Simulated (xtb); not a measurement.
**TaNHBr3 (SMILES [NH]=[Ta]([Br])([Br])[Br]) at GFN1-xTB**

We compute a geometry optimisation of TaNHBr3. 

The calculation is run with xtb 6.7.1.

4 further runs of the same task are left out: 4 set aside as unsound or not needed.

### Step 1. The system as given

TaNHBr3 has 6 atoms, charge 0, and is taken as a singlet. SMILES: `[NH]=[Ta]([Br])([Br])[Br]`. All atoms were displaced at random from a relaxed shape. The run starts from this shape.

Bond lengths: Ta1–N2 1.879 Å, Ta1–Br4 2.448 Å, Ta1–Br5 2.472 Å, Ta1–Br6 2.306 Å, N2–H3 0.996 Å. Angles: N2–Ta1–Br4 110.0°, N2–Ta1–Br5 108.6°, N2–Ta1–Br6 114.8°, Br4–Ta1–Br5 103.5°, Br4–Ta1–Br6 111.3°, Br5–Ta1–Br6 107.9°, Ta1–N2–H3 173.3°.

### Step 2. A geometry optimisation at GFN1-xTB

geom.xyz reads:

```xyz
6

Ta    -0.03388    -0.07953    -0.34590
N      0.01837     0.07495     1.52552
H      0.00058     0.05060     2.52097
Br     2.23270     0.04738    -1.26186
Br    -1.14520     1.92481    -1.27194
Br    -1.15363    -1.93573    -1.13119
```

On the command line:

```bash
$ xtb geom.xyz -o lax --gfn 1 -u 0 --parallel 1 > run.log
```

The log of the run:

```text
* xtb version 6.7.1
[...]
          :  # basis functions                  46          :
[...]
          :  # electrons                        32          :
[...]
          :  Hamiltonian                  GFN1-xTB          :
[...]
          :  net charge                          0          :
          :  unpaired electrons                  0          :
[...]
   *** convergence criteria satisfied after 14 iterations ***
[...]
   *** GEOMETRY OPTIMIZATION CONVERGED AFTER 13 ITERATIONS ***
[...]
   *** convergence criteria satisfied after 3 iterations ***
[...]
         ::                     SUMMARY                     ::
         :::::::::::::::::::::::::::::::::::::::::::::::::::::
         :: total energy             -17.497733025252 Eh    ::
         :: gradient norm              0.000271102402 Eh/a0 ::
         :: HOMO-LUMO gap              2.924006411438 eV    ::
         ::.................................................::
         :: SCC energy               -17.579912336034 Eh    ::
         :: -> electrostatic           0.045772326173 Eh    ::
         :: repulsion energy           0.085662360349 Eh    ::
         :: dispersion energy         -0.003483049272 Eh    ::
         :: halogen bond corr.        -0.000000000295 Eh    ::
         :: add. restraining           0.000000000000 Eh    ::
         :: total charge              -0.000000000000 e     ::
         :::::::::::::::::::::::::::::::::::::::::::::::::::::
[...]
        16        2.0000           -0.4152679             -11.3000 (HOMO)
        17                         -0.3078126              -8.3760 (LUMO)
[...]
     #   Z sym  total        # sym  WBO       # sym  WBO       # sym  WBO
 ---------------------------------------------------------------------------
     1  73 Ta   6.062 --     2 N    2.250     6 Br   1.244     4 Br   1.243
                             5 Br   1.243
     2   7 N    3.263 --     1 Ta   2.250     3 H    0.847
     3   1 H    0.944 --     2 N    0.847
     4  35 Br   1.379 --     1 Ta   1.243
     5  35 Br   1.379 --     1 Ta   1.243
     6  35 Br   1.379 --     1 Ta   1.244
 ---------------------------------------------------------------------------
[...]
          | TOTAL ENERGY              -17.497733025252 Eh   |
          | GRADIENT NORM               0.000271102402 Eh/α |
          | HOMO-LUMO GAP               2.924006411438 eV   |
           -------------------------------------------------
[...]
```

Standard error:

```text
normal termination of xtb
```

Wall time 0.36 s (1 thread of Intel Xeon at 2.50GHz (Skylake/Cascade Lake), shared host).

Step by step:

```csv
step,energy from the first frame kept (eV)
0,0.0000
1,-0.1271
2,-0.3541
3,-0.2096
4,-0.5154
5,-0.4407
6,-0.5393
7,-0.5371
8,-0.5438
9,-0.5428
10,-0.5448
11,-0.5448
12,-0.5448
```

After the run. Bond lengths: Ta1–N2 1.780 Å, Ta1–Br4 2.474 Å, Ta1–Br5 2.474 Å, Ta1–Br6 2.474 Å, N2–H3 1.013 Å. Angles: N2–Ta1–Br4 108.0°, N2–Ta1–Br5 108.0°, N2–Ta1–Br6 108.0°, Br4–Ta1–Br5 110.9°, Br4–Ta1–Br6 110.9°, Br5–Ta1–Br6 110.9°, Ta1–N2–H3 179.8°.

### Step 3. What came out

Level: GFN1-xTB.

| quantity | value |
| --- | --- |
| total energy at the end | -17.49773 Eh |
| dipole moment | 0.30 D |
| HOMO energy | -11.30 eV |
| LUMO energy | -8.38 eV |
| HOMO–LUMO gap | 2.92 eV |
| dispersion energy | -9.14 kJ/mol |

In words: At the final geometry: Bond lengths: Ta1–N2 1.780 Å, Ta1–Br4 2.474 Å, Ta1–Br5 2.474 Å, Ta1–Br6 2.474 Å, N2–H3 1.013 Å. Angles: N2–Ta1–Br4 108.0°, N2–Ta1–Br5 108.0°, N2–Ta1–Br6 108.0°, Br4–Ta1–Br5 110.9°, Br4–Ta1–Br6 110.9°, Br5–Ta1–Br6 110.9°, Ta1–N2–H3 179.8°. The optimisation took 13 steps and changed the energy by -0.545 eV.
